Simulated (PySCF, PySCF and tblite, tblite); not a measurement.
**C6H8F2: a path driven as rotation about a bond, and NMR exchange**

Aim: the barrier and rate of rotation about a bond in C6H8F2 (`C=C(/C=C/CF)CF`), and what it does to NMR lines.

Programs: PySCF 2.14.0 with density-fitted response routines of our own, and tblite 0.8.0. All values are computed, except where a source is named. Atoms count from 0 throughout.

### Step 1. The molecule as given

16 atoms, charge 0, multiplicity 1; geometry from: force field or distance geometry start.

Bonds of the start (Å): C0–C1 1.33, C0–H8 1.09, C0–H9 1.08, C1–C2 1.47, C1–C6 1.51, C2–C3 1.33, C2–H10 1.09, C3–C4 1.49, C3–H11 1.10, C4–F5 1.37, C4–H12 1.09, C4–H13 1.09, C6–F7 1.36, C6–H14 1.09, C6–H15 1.10.

### Step 2. GFN2-xTB relaxation, start minimum

Job settings and geometry (Å):

```
{"job": {"xc": "GFN2-xTB", "basis": "xTB", "kind": "relax"}, "charge": 0, "multiplicity": 1}
C     -2.052000     0.956200    -0.455900
C     -1.157100     0.290000     0.263100
C      0.248100     0.263500    -0.160100
C      1.260800    -0.347000     0.438200
C      2.672200    -0.337600    -0.045600
F      2.791700     0.385400    -1.202000
C     -1.547300    -0.447000     1.527200
F     -2.875300    -0.327500     1.799900
H     -3.100200     0.988200    -0.154800
H     -1.804400     1.493900    -1.358000
H      0.453400     0.816900    -1.082000
H      1.109000    -0.922500     1.362800
H      3.009000    -1.352800    -0.250900
H      3.337700     0.109800     0.693300
H     -1.336900    -1.510800     1.441300
H     -1.016100    -0.049900     2.410900
```

Command:

```console
> OMP_NUM_THREADS=1 python ens_run.py task.json out
```

This one command runs the whole study; its stages follow in the order run.

Log:

```text
step      E/eV     max force
  0    -716.58048    0.981
  1    -716.60165    0.609
  2    -716.60806    0.151
  3    -716.60989    0.110
  4    -716.61189    0.101
  5    -716.61291    0.075
  6    -716.61367    0.058
  7    -716.61407    0.050
  8    -716.61435    0.039
  9    -716.61456    0.040
 10    -716.61473    0.044
 11    -716.61495    0.043
 12    -716.61520    0.047
 13    -716.61543    0.040
 14    -716.61560    0.033
 15    -716.61572    0.038
 16    -716.61583    0.037
 17    -716.61593    0.029
 18    -716.61600    0.025
 19    -716.61606    0.025
 20    -716.61612    0.025
 21    -716.61616    0.019
 22    -716.61619    0.013
 23    -716.61622    0.014
 24    -716.61625    0.014
 25    -716.61630    0.016
 26    -716.61634    0.015
 27    -716.61639    0.017
 28    -716.61642    0.015
 29    -716.61645    0.016
 30    -716.61648    0.015
 31    -716.61650    0.013
 32    -716.61652    0.012
 33    -716.61653    0.008
 34    -716.61654    0.008
 35    -716.61655    0.006
 36    -716.61656    0.005
 37    -716.61656    0.005
 38    -716.61656    0.005
 39    -716.61656    0.004
 40    -716.61657    0.003
```

Relaxing gained 0.036 eV and moved the atoms by 0.03 Å on average (rms).

### Step 3. Relaxed scan, rotation

Job settings and geometry (Å):

```
{"job": {"xc": "GFN2-xTB", "basis": "xTB", "coordinate": [["t", [0, 1, 2, 3], 0.25], ["t", [0, 1, 2, 10], 0.25], ["t", [6, 1, 2, 3], 0.25], ["t", [6, 1, 2, 10], 0.25]], "kind": "drive"}, "charge": 0, "multiplicity": 1}
C     -2.075077     0.961015    -0.452702
C     -1.157139     0.301577     0.252068
C      0.234179     0.271213    -0.167489
C      1.234228    -0.351015     0.452365
C      2.648505    -0.344876    -0.030929
F      2.803914     0.373137    -1.187908
C     -1.513735    -0.441274     1.512448
F     -2.848086    -0.342091     1.808876
H     -3.106984     0.989384    -0.150190
H     -1.815314     1.490448    -1.352688
H      0.447974     0.816864    -1.076717
H      1.096401    -0.914154     1.363646
H      2.993841    -1.365402    -0.243229
H      3.314537     0.108907     0.714922
H     -1.294370    -1.511082     1.411106
H     -0.970473    -0.033706     2.373651
```

Log:

```text
point  coordinate     E/eV
  0    -75.300     -716.59634
  1    -60.400     -716.56212
  2    -45.400     -716.51241
  3    -30.300     -716.47509
  4    -15.200     -716.44557
  5      0.100     -716.44226
  6     15.200     -716.45800
  7     30.400     -716.50268
  8     45.300     -716.54875
  9     60.100     -716.57124
 10     75.000     -716.58215
 11     89.900     -716.57673
```

The highest point is number 5, 3.6 kcal/mol above the first.

### Step 4. Nudged elastic band, leg 1

The job, as its differences from that of step 3:

```diff
@@ -1,2 +1,2 @@
-{"job": {"xc": "GFN2-xTB", "basis": "xTB", "coordinate": [["t", [0, 1, 2, 3], 0.25], ["t", [0, 1, 2, 10], 0.25], ["t", [6, 1, 2, 3], 0.25], ["t", [6, 1, 2, 10], 0.25]], "kind": "drive"}, "charge": 0, "multiplicity": 1}
+{"job": {"xc": "GFN2-xTB", "basis": "xTB", "kind": "neb"}, "charge": 0, "multiplicity": 1}
 C     -2.075077     0.961015    -0.452702
```

Log:

```text
image   E - E0 / eV
  0       0.0000
  1       0.0532
  2       0.1455
  3       0.1805
  4       0.1225
  5       0.0512
  6       0.0318
```

The highest point is number 3, 4.2 kcal/mol above the first.

### Step 5. Saddle search, leg 1

Job settings and geometry (Å):

```
{"job": {"xc": "GFN2-xTB", "basis": "xTB", "kind": "saddle"}, "charge": 0, "multiplicity": 1}
C     -2.001446     0.360854    -0.970220
C     -1.141789     0.295828     0.032154
C      0.317709     0.453029    -0.139417
C      1.141813    -0.555561    -0.369445
C      2.623076    -0.418610    -0.524580
F      3.008284     0.890081    -0.666407
C     -1.556140     0.066377     1.460922
F     -2.915570    -0.028491     1.600089
H     -3.061042     0.251504    -0.815881
H     -1.666322     0.530397    -1.978182
H      0.703873     1.461465    -0.061280
H      0.778999    -1.570096    -0.455700
H      2.980259    -0.953425    -1.412307
H      3.142200    -0.805307     0.363097
H     -1.130117    -0.872428     1.837373
H     -1.223789     0.894382     2.099783
```

Log:

```text
step      E/eV     max force
  0    -716.43606   0.0272
  1    -716.44101   0.1338
  2    -716.43868   0.0369
  3    -716.44048   0.0163
  4    -716.44220   0.0825
  5    -716.44126   0.0152
  6    -716.44231   0.0141
  7    -716.44316   0.0429
  8    -716.44277   0.0089
  9    -716.44320   0.0132
 10    -716.44347   0.0166
 11    -716.44359   0.0073
 12    -716.44360   0.0010
lowest wavenumbers (cm-1): -83.7 60.1 66.3 148.4 149.9 221.9
```

Point group C1; 1 imaginary mode, 84i cm⁻¹, carried by C3, C0, H11, H10. Steps downhill from it reached both ends.

### Step 6. Shieldings, start: PBE0/pcSseg-1

Job settings and geometry (Å):

```
{"job": {"kind": "nmr", "xc": "PBE0", "basis": "pcSseg-1", "pop": false}, "charge": 0, "multiplicity": 1}
C     -2.075077     0.961015    -0.452702
C     -1.157139     0.301577     0.252068
C      0.234179     0.271213    -0.167489
C      1.234228    -0.351015     0.452365
C      2.648505    -0.344876    -0.030929
F      2.803914     0.373137    -1.187908
C     -1.513735    -0.441274     1.512448
F     -2.848086    -0.342091     1.808876
H     -3.106984     0.989384    -0.150190
H     -1.815314     1.490448    -1.352688
H      0.447974     0.816864    -1.076717
H      1.096401    -0.914154     1.363646
H      2.993841    -1.365402    -0.243229
H      3.314537     0.108907     0.714922
H     -1.294370    -1.511082     1.411106
H     -0.970473    -0.033706     2.373651
```

Log:

```text
coarse grid: 13648 points
cycle   1  E = -432.4287035180  dE =  9.902e-01  |g| = 6.487e-01  |ddm| = 3.581e+00
cycle   2  E = -432.3677079097  dE =  6.100e-02  |g| = 9.088e-01  |ddm| = 1.400e+00
cycle   3  E = -432.5034183959  dE = -1.357e-01  |g| = 1.067e-01  |ddm| = 8.711e-01
cycle   4  E = -432.5056096591  dE = -2.191e-03  |g| = 5.166e-02  |ddm| = 1.349e-01
cycle   5  E = -432.5062730825  dE = -6.634e-04  |g| = 1.415e-02  |ddm| = 5.435e-02
cycle   6  E = -432.5063206696  dE = -4.759e-05  |g| = 3.040e-03  |ddm| = 1.446e-02
cycle   7  E = -432.5063228810  dE = -2.211e-06  |g| = 4.170e-04  |ddm| = 3.252e-03
final grid: 133432 points
cycle   8  E = -432.5685922417  dE = -5.412e-05  |g| = 8.092e-03  |ddm| = 4.094e-02
cycle   9  E = -432.5685874457  dE =  4.796e-06  |g| = 9.949e-03  |ddm| = 1.557e-02
cycle  10  E = -432.5686076950  dE = -2.025e-05  |g| = 1.563e-03  |ddm| = 8.706e-03
cycle  11  E = -432.5686081312  dE = -4.361e-07  |g| = 3.219e-04  |ddm| = 1.594e-03
cycle  12  E = -432.5686081499  dE = -1.870e-08  |g| = 1.818e-04  |ddm| = 4.111e-04
cycle  13  E = -432.5686081580  dE = -8.120e-09  |g| = 1.850e-05  |ddm| = 1.694e-04
cycle  14  E = -432.5686081580  dE = -5.184e-11  |g| = 9.865e-06  |ddm| = 2.480e-05
converged SCF energy = -432.5686081580

GIAO shielding tensors (ppm)
atom      isotropic    diamagn.    paramagn.     s11        s22        s33       span
  0 C       64.275     251.112    -186.837    -37.540     64.128    166.237    203.777
  1 C       39.125     262.352    -223.227    -73.077     37.441    153.013    226.091
  2 C       52.958     255.517    -202.559    -51.192     54.041    156.025    207.217
  3 C       57.663     260.292    -202.629    -40.608     64.064    149.533    190.141
  4 C      100.806     237.120    -136.315     72.803     80.431    149.184     76.381
  5 F      434.030     475.353     -41.323    399.042    442.935    460.114     61.072
  6 C      101.251     241.849    -140.598     71.430     80.600    151.723     80.293
  7 F      441.904     467.495     -25.591    410.451    444.657    470.603     60.153
  8 H       25.854      29.861      -4.007     23.582     23.989     29.991      6.409
  9 H       26.062      31.620      -5.559     23.419     25.119     29.647      6.228
 10 H       24.903      34.359      -9.456     22.128     22.397     30.184      8.055
 11 H       26.450      34.345      -7.895     24.256     24.978     30.115      5.858
 12 H       26.317      26.516      -0.199     21.988     26.411     30.550      8.562
 13 H       26.316      26.232       0.085     21.990     26.412     30.547      8.558
 14 H       26.284      28.916      -2.632     21.606     26.887     30.359      8.753
 15 H       26.284      28.562      -2.278     21.605     26.885     30.362      8.757
```

It took 71 s on 1 thread of Intel Xeon at 2.50GHz, shared host; peak memory 0.79 GiB.

This run: HOMO -6.91 eV, LUMO -0.98 eV; dipole 2.04 D.

### Step 7. Shieldings, saddle of leg 1: PBE0/pcSseg-1

Job settings and geometry (Å):

```
{"job": {"kind": "nmr", "xc": "PBE0", "basis": "pcSseg-1", "pop": false}, "charge": 0, "multiplicity": 1}
C     -2.014674     0.363256    -0.976307
C     -1.144433     0.299492     0.017141
C      0.313021     0.456134    -0.172804
C      1.145960    -0.560272    -0.323737
C      2.622725    -0.426070    -0.515512
F      3.033283     0.881402    -0.467774
C     -1.545480     0.076297     1.450709
F     -2.898256    -0.082920     1.596212
H     -3.071508     0.253934    -0.805532
H     -1.695146     0.525846    -1.990707
H      0.690246     1.470910    -0.180838
H      0.793860    -1.582524    -0.327602
H      2.927984    -0.819346    -1.493671
H      3.169749    -0.958928     0.272863
H     -1.071267    -0.830816     1.846021
H     -1.256064     0.933606     2.071539
```

Log:

```text
coarse grid: 13648 points
cycle   1  E = -432.4210574198  dE =  9.814e-01  |g| = 6.535e-01  |ddm| = 3.519e+00
cycle   2  E = -432.3686492192  dE =  5.241e-02  |g| = 8.950e-01  |ddm| = 1.211e+00
cycle   3  E = -432.4975610933  dE = -1.289e-01  |g| = 8.609e-02  |ddm| = 7.195e-01
cycle   4  E = -432.4989408109  dE = -1.380e-03  |g| = 3.787e-02  |ddm| = 1.028e-01
cycle   5  E = -432.4992805492  dE = -3.397e-04  |g| = 1.130e-02  |ddm| = 4.074e-02
cycle   6  E = -432.4993067234  dE = -2.617e-05  |g| = 4.100e-03  |ddm| = 1.047e-02
cycle   7  E = -432.4993103332  dE = -3.610e-06  |g| = 1.204e-03  |ddm| = 3.695e-03
final grid: 133432 points
cycle   8  E = -432.5609034099  dE = -4.610e-05  |g| = 7.646e-03  |ddm| = 3.148e-02
cycle   9  E = -432.5608985256  dE =  4.884e-06  |g| = 9.568e-03  |ddm| = 1.356e-02
cycle  10  E = -432.5609171709  dE = -1.865e-05  |g| = 1.400e-03  |ddm| = 7.185e-03
cycle  11  E = -432.5609175358  dE = -3.649e-07  |g| = 2.437e-04  |ddm| = 1.285e-03
cycle  12  E = -432.5609175448  dE = -9.006e-09  |g| = 1.599e-04  |ddm| = 3.166e-04
cycle  13  E = -432.5609175503  dE = -5.487e-09  |g| = 2.538e-05  |ddm| = 1.320e-04
cycle  14  E = -432.5609175504  dE = -9.959e-11  |g| = 1.389e-05  |ddm| = 3.290e-05
converged SCF energy = -432.5609175504

GIAO shielding tensors (ppm)
atom      isotropic    diamagn.    paramagn.     s11        s22        s33       span
  0 C       70.851     250.388    -179.537    -33.350     72.898    173.005    206.355
  1 C       33.777     262.007    -228.230    -81.676     46.678    136.328    218.004
  2 C       53.544     256.916    -203.372    -57.290     56.920    161.001    218.292
  3 C       46.666     258.610    -211.944    -61.603     60.824    140.775    202.378
  4 C      100.792     238.740    -137.948     73.564     80.210    148.603     75.039
  5 F      431.562     474.133     -42.571    397.820    439.581    457.285     59.465
  6 C       98.714     242.524    -143.810     69.294     76.506    150.342     81.048
  7 F      421.436     468.223     -46.787    395.602    416.029    452.676     57.074
  8 H       26.028      29.973      -3.945     23.769     24.571     29.744      5.975
  9 H       26.399      31.396      -4.997     23.308     25.454     30.436      7.128
 10 H       24.923      32.729      -7.806     22.659     23.321     28.790      6.132
 11 H       26.089      33.920      -7.831     23.537     25.451     29.278      5.741
 12 H       26.325      26.550      -0.224     22.328     26.124     30.523      8.195
 13 H       26.407      26.704      -0.298     22.366     26.260     30.594      8.228
 14 H       26.687      29.146      -2.460     22.385     27.287     30.387      8.002
 15 H       26.508      28.267      -1.759     22.362     27.297     29.866      7.504
```

Run time: 65 s. Hardware: 1 thread of Intel Xeon at 2.50GHz, shared host; peak memory 0.8 GiB.

This run: HOMO -7.51 eV, LUMO -0.14 eV; dipole 2.08 D.

### Step 8. Shieldings, end: PBE0/pcSseg-1

Job settings and geometry (Å):

```
{"job": {"kind": "nmr", "xc": "PBE0", "basis": "pcSseg-1", "pop": false}, "charge": 0, "multiplicity": 1}
C     -1.871795    -0.282926    -0.501519
C     -1.104022     0.113635     0.509825
C      0.354248     0.141136     0.502558
C      1.144410    -0.388648    -0.426814
C      2.636056    -0.334921    -0.390583
F      3.108934     0.334557     0.708969
C     -1.699144     0.604750     1.804587
F     -3.067625     0.541283     1.811231
H     -2.944429    -0.272971    -0.421800
H     -1.459551    -0.621202    -1.434599
H      0.813785     0.635904     1.348703
H      0.750768    -0.909329    -1.286870
H      3.030148     0.187282    -1.272354
H      3.063452    -1.345612    -0.352892
H     -1.350028    -0.004893     2.647296
H     -1.430589     1.654075     1.980648
```

Log:

```text
coarse grid: 13648 points
cycle   1  E = -432.4252848330  dE =  9.912e-01  |g| = 6.525e-01  |ddm| = 3.581e+00
cycle   2  E = -432.3703448861  dE =  5.494e-02  |g| = 8.975e-01  |ddm| = 1.381e+00
cycle   3  E = -432.5018471178  dE = -1.315e-01  |g| = 8.932e-02  |ddm| = 8.205e-01
cycle   4  E = -432.5033397464  dE = -1.493e-03  |g| = 4.238e-02  |ddm| = 1.122e-01
cycle   5  E = -432.5037839468  dE = -4.442e-04  |g| = 1.183e-02  |ddm| = 4.486e-02
cycle   6  E = -432.5038155811  dE = -3.163e-05  |g| = 3.368e-03  |ddm| = 1.146e-02
cycle   7  E = -432.5038181944  dE = -2.613e-06  |g| = 7.052e-04  |ddm| = 3.320e-03
final grid: 133432 points
cycle   8  E = -432.5643667226  dE = -4.549e-05  |g| = 8.040e-03  |ddm| = 3.925e-02
cycle   9  E = -432.5643626671  dE =  4.056e-06  |g| = 9.755e-03  |ddm| = 1.510e-02
cycle  10  E = -432.5643819975  dE = -1.933e-05  |g| = 1.397e-03  |ddm| = 8.051e-03
cycle  11  E = -432.5643823290  dE = -3.315e-07  |g| = 2.301e-04  |ddm| = 1.379e-03
cycle  12  E = -432.5643823365  dE = -7.519e-09  |g| = 1.436e-04  |ddm| = 2.925e-04
cycle  13  E = -432.5643823416  dE = -5.164e-09  |g| = 1.887e-05  |ddm| = 1.277e-04
cycle  14  E = -432.5643823417  dE = -7.094e-11  |g| = 6.328e-06  |ddm| = 2.296e-05
converged SCF energy = -432.5643823417

GIAO shielding tensors (ppm)
atom      isotropic    diamagn.    paramagn.     s11        s22        s33       span
  0 C       74.866     253.343    -178.477    -33.092     75.919    181.772    214.864
  1 C       39.751     261.594    -221.843    -76.357     45.979    149.630    225.987
  2 C       60.758     255.460    -194.702    -48.949     61.524    169.697    218.645
  3 C       53.070     259.459    -206.390    -53.842     62.435    150.616    204.459
  4 C      100.109     238.345    -138.236     71.923     80.047    148.357     76.434
  5 F      432.308     474.575     -42.266    399.289    438.661    458.976     59.687
  6 C       98.666     242.184    -143.519     66.315     78.246    151.436     85.120
  7 F      428.534     467.837     -39.302    405.812    417.013    462.777     56.965
  8 H       26.005      29.975      -3.970     23.827     24.226     29.962      6.135
  9 H       25.752      33.236      -7.483     23.679     24.362     29.215      5.536
 10 H       25.741      33.531      -7.790     22.701     23.116     31.405      8.704
 11 H       25.259      34.984      -9.725     23.531     23.807     28.438      4.907
 12 H       26.260      26.766      -0.505     21.938     26.199     30.644      8.706
 13 H       26.209      26.507      -0.298     21.955     26.144     30.527      8.572
 14 H       26.551      27.948      -1.397     22.204     27.317     30.133      7.929
 15 H       26.504      27.990      -1.486     22.179     27.136     30.198      8.019
```

Wall time 65 s (1 thread of Intel Xeon at 2.50GHz, shared host); peak memory 0.8 GiB.

Key values: HOMO -6.79 eV, LUMO -1.11 eV; dipole 2.11 D.

### Step 9. Kinetics and line shapes

Job settings and geometry (Å):

```
{"job": {"smiles": "C=C(/C=C/CF)CF", "charge": 0, "mult": 1, "motion": "rotation", "what": "diene or enone", "atoms": [1, 2], "drives": [{"terms": [["t", [0, 1, 2, 3], 0.25], ["t", [0, 1, 2, 10], 0.25], ["t", [6, 1, 2, 3], 0.25], ["t", [6, 1, 2, 10], 0.25]], "by": 180, "n": 12}], "study": "path", "level": {"kind": "nmr", "xc": "PBE0", "basis": "pcSseg-1"}, "fields": [90, 200, 250], "first": 5, "seed": 52, "kind": "path"}, "charge": 0, "multiplicity": 1}
C     -2.075077     0.961015    -0.452702
C     -1.157139     0.301577     0.252068
C      0.234179     0.271213    -0.167489
C      1.234228    -0.351015     0.452365
C      2.648505    -0.344876    -0.030929
F      2.803914     0.373137    -1.187908
C     -1.513735    -0.441274     1.512448
F     -2.848086    -0.342091     1.808876
H     -3.106984     0.989384    -0.150190
H     -1.815314     1.490448    -1.352688
H      0.447974     0.816864    -1.076717
H      1.096401    -0.914154     1.363646
H      2.993841    -1.365402    -0.243229
H      3.314537     0.108907     0.714922
H     -1.294370    -1.511082     1.411106
H     -0.970473    -0.033706     2.373651
```

Log:

```text
stationary points (kcal/mol above the start)
  n  kind          group   xTB      DFT    lowest mode
  0  minimum      Cs       0.00     0.00      45.5
  1  saddle       C1       3.99     4.87     -83.7
  2  minimum      C1       0.73     2.71      21.2

GFN2-xTB energies: T/K, barrier G, reaction G (kcal/mol), k forward, k back (1/s)
 150.00     3.64     0.41   3.13e+07   6.23e+07
 200.00     3.71     0.36   7.33e+08   9.16e+08
 250.00     3.80     0.32   4.92e+09   4.69e+09
 298.15     3.91     0.28   1.69e+10   1.36e+10
 350.00     4.04     0.24    4.4e+10   3.12e+10
 400.00     4.17     0.21   8.77e+10   5.69e+10
 500.00     4.47     0.14   2.31e+11   1.34e+11

PBE0/pcSseg-1 + D3(BJ) energies: T/K, barrier G, reaction G (kcal/mol), k forward, k back (1/s)
 150.00     4.52     2.39   1.63e+06   2.49e+09
 200.00     4.59     2.35   7.97e+07   1.46e+10
 250.00     4.69     2.30   8.34e+08   4.29e+10
 298.15     4.79     2.26   3.83e+09   8.71e+10
 350.00     4.92     2.22   1.24e+10   1.51e+11
 400.00     5.05     2.19   2.89e+10   2.27e+11
 500.00     5.35     2.13   9.52e+10   4.04e+11
```

Barriers by level (kcal/mol; entropies in cal/(mol K)). Zero-point and thermal terms come from xTB in every row. ΔG‡ leaves symmetry out; the rate counts equivalent paths (a factor of 2); effective ΔG‡, where given, is the barrier that would give that rate by Eyring's equation alone:

| level | ΔE‡ | with zero-point | ΔH‡ | ΔS‡ | ΔG‡ (298 K) | ΔE of reaction | k at 298 K (1/s) | effective ΔG‡ |
| --- | --- | --- | --- | --- | --- | --- | --- | --- |
| GFN2-xTB | 3.99 | 3.56 | 3.21 | -2.3 | 3.91 | 0.73 | 1.7e+10 | 3.50 |
| PBE0/pcSseg-1 + D3(BJ) | 4.87 | 4.44 | 4.10 | -2.3 | 4.79 | 2.72 | 3.8e+09 | 4.38 |

Sites that the driver pairs across this motion, and where their lines would merge (no couplings; faster rotations or exchange between molecules can average them sooner):

| nucleus | sites: shielding (ppm) | proton frequency (MHz) | spread (Hz) | coalescence (K) | lines at 298 K |
| --- | --- | --- | --- | --- | --- |
| ¹⁹F | F7: 441.9; F7 (end): 428.5 | 250 | 3146 | not given | – |
| ¹³C | C0: 64.3; C0 (end): 74.9 | 250 | 666 | not given | – |
| ¹³C | C2: 53.0; C2 (end): 60.8 | 250 | 490 | not given | – |
| ¹⁹F | F5: 434.0; F5 (end): 432.3 | 250 | 405 | not given | – |
| ¹H | H11: 26.45; H11 (end): 25.26 | 250 | 298 | not given | – |
| ¹³C | C3: 57.7; C3 (end): 53.1 | 250 | 289 | not given | – |
| ¹H | H10: 24.90; H10 (end): 25.74 | 250 | 210 | not given | – |
| ¹³C | C6: 101.3; C6 (end): 98.7 | 250 | 162 | not given | – |

A dash: the driver gave no coalescence for this row (it judged the minor form too scarce).

Rows that set an atom against itself at the end compare its shielding in the two forms.

### Step 10. Results

```
                        quantity                             value
barrier (PBE0/pcSseg-1 + D3(BJ))  ΔE‡ 4.9, ΔG‡(298 K) 4.8 kcal/mol
              barrier (GFN2-xTB)                  ΔE‡ 4.0 kcal/mol
                   rate at 298 K                       3.8e+09 s⁻¹
                 end of the path       2.7 kcal/mol from the start
```

What this shows: The barrier is 4.9 kcal/mol at the DFT level (xTB: 4.0); with thermal terms and the count of paths the DFT value gives a rate of 3.8e+09 s⁻¹ at 298 K. An error of 1.4 kcal/mol changes that rate tenfold.
